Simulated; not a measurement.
# Zn3B: one candidate structure

Aim: relax Zn3B from this start, Ni3Sn (D0_19) type (P6_3/mmc, No. 194), and see where it ends.

Computed with an electronic-structure code (DFT PBE, scalar-relativistic, plane waves, PAW, unless a step's input says otherwise).

## Step 1: The structure to begin with

The structure is hexagonal, space group P6_3/mmc (No. 194). The conventional cell has a = 5.219 Å, b = 5.219 Å, c = 4.189 Å, α = 90.00°, β = 90.00°, γ = 120.00°. Zn (site symmetry mm2) has 4 B at 2.58 to 2.61 Å and 8 Zn at 2.58 to 2.61 Å as nearest neighbours. B (site symmetry -6m2) has 12 Zn at 2.58 to 2.61 Å as nearest neighbours.

Structure file:

```
CELL_PARAMETERS angstrom
5.21853 0.00000 0.00000
-2.60927 4.51938 0.00000
0.00000 0.00000 4.18868
ATOMIC_POSITIONS crystal
Zn 0.83300 0.66600 0.25000
Zn 0.16700 0.83300 0.75000
Zn 0.33400 0.16700 0.25000
Zn 0.16700 0.33400 0.75000
Zn 0.83300 0.16700 0.25000
Zn 0.66600 0.83300 0.75000
B 0.33333 0.66667 0.25000
B 0.66667 0.33333 0.75000
```

## Step 2: A first look at the start

Input file input.yaml:

```yaml
crystal:
  lattice:
    - [5.2185348642, 0.0, 0.0]
    - [-2.6092674321, 4.519383763, 0.0]
    - [0.0, 0.0, 4.1886794084]
  atoms:
    - { symbol: Zn, position: [0.833, 0.666, 0.25] }
    - { symbol: Zn, position: [0.167, 0.833, 0.75] }
    - { symbol: Zn, position: [0.334, 0.167, 0.25] }
    - { symbol: Zn, position: [0.167, 0.334, 0.75] }
    - { symbol: Zn, position: [0.833, 0.167, 0.25] }
    - { symbol: Zn, position: [0.666, 0.833, 0.75] }
    - { symbol: B, position: [0.3333333333, 0.6666666667, 0.25] }
    - { symbol: B, position: [0.6666666667, 0.3333333333, 0.75] }
basis:
  ecutwfc: 420
kpoints:
  mp_grid: { grid: [6, 6, 4] }
hamiltonian:
  xc: pbe
scf:
  occupations: { method: gaussian, width: 0.1 }
  lower_state_search: "off"
output:
  forces: true
  stress: true
  eigenvalues: true
```

On the command line:

```bash
dft run input.yaml --threads 1 --pin off --max-ram 2560MiB --backend cpu --events-out ev --progress --plain --runs-dir out
```

Standard output, shortened:

```text
Warning: RAYON_NUM_THREADS=1 ignored (pool sized by the plan → 1); use --threads N
[...]
Pseudopotentials: kind: paw
Pseudopotential: Zn, paw, valence charge 12, recommended cutoff 420 eV (normal), Zn.paw
Pseudopotential: B, paw, valence charge 3, recommended cutoff 420 eV (normal), B.paw
Functional definition: PBE
[...]
Crystal: 8 atoms, lattice volume = 98.788 Å³
Basis set: ecut = 420 eV, 1915 PW (Γ), exchange–correlation on 72×72×60 points (8 copies of the dense FFT grid, shifted against one another)
Bands: 47, of which v1, the nominal top of the filled ones, is band 39 counted from 1 (38 counted from 0)
Symmetry: 24 space group operations
Space group: P63/mmc (ITA 194), of the structure as read, at distance tolerance 4.6e-5 Å
[...]
Entropy (-TS):   -0.008292 eV (-1.036 meV/atom)
Fermi energy:    12.303299 eV
[...]
--- Forces (eV/Å), atoms counted from 1 ---
  atom   1  Zn    -0.00000000    -0.65249808     0.00000000
  atom   2  Zn     0.56507991    -0.32624904     0.00000000
  atom   3  Zn     0.56507991     0.32624904     0.00000000
  atom   4  Zn     0.00000000     0.65249808     0.00000000
  atom   5  Zn    -0.56507991     0.32624904     0.00000000
  atom   6  Zn    -0.56507991    -0.32624904     0.00000000
  atom   7  B      0.00000000     0.00000000     0.00000000
  atom   8  B      0.00000000    -0.00000000     0.00000000
[...]
--- Stress (GPa, compression-positive) ---
        1.484588      -0.000000       0.000000
        0.000000       1.484588       0.000000
        0.000000       0.000000       8.834932
  P = ⅓ Tr σ = 3.9347 GPa (39.347 kbar)
--- Band table (eV; the first three rows and the last of 21) ---
[...]
```

It took 6.2 s on 1 thread of Arm Neoverse V1, shared host; peak memory 0.37 GiB.

Read-out: pressure 3.9 GPa, largest force 0.65 eV/Å, gap on this mesh none (metal). With stress or forces this large, a rough relaxation on a coarse mesh goes ahead of the careful one.

[end of part 1 of 4]
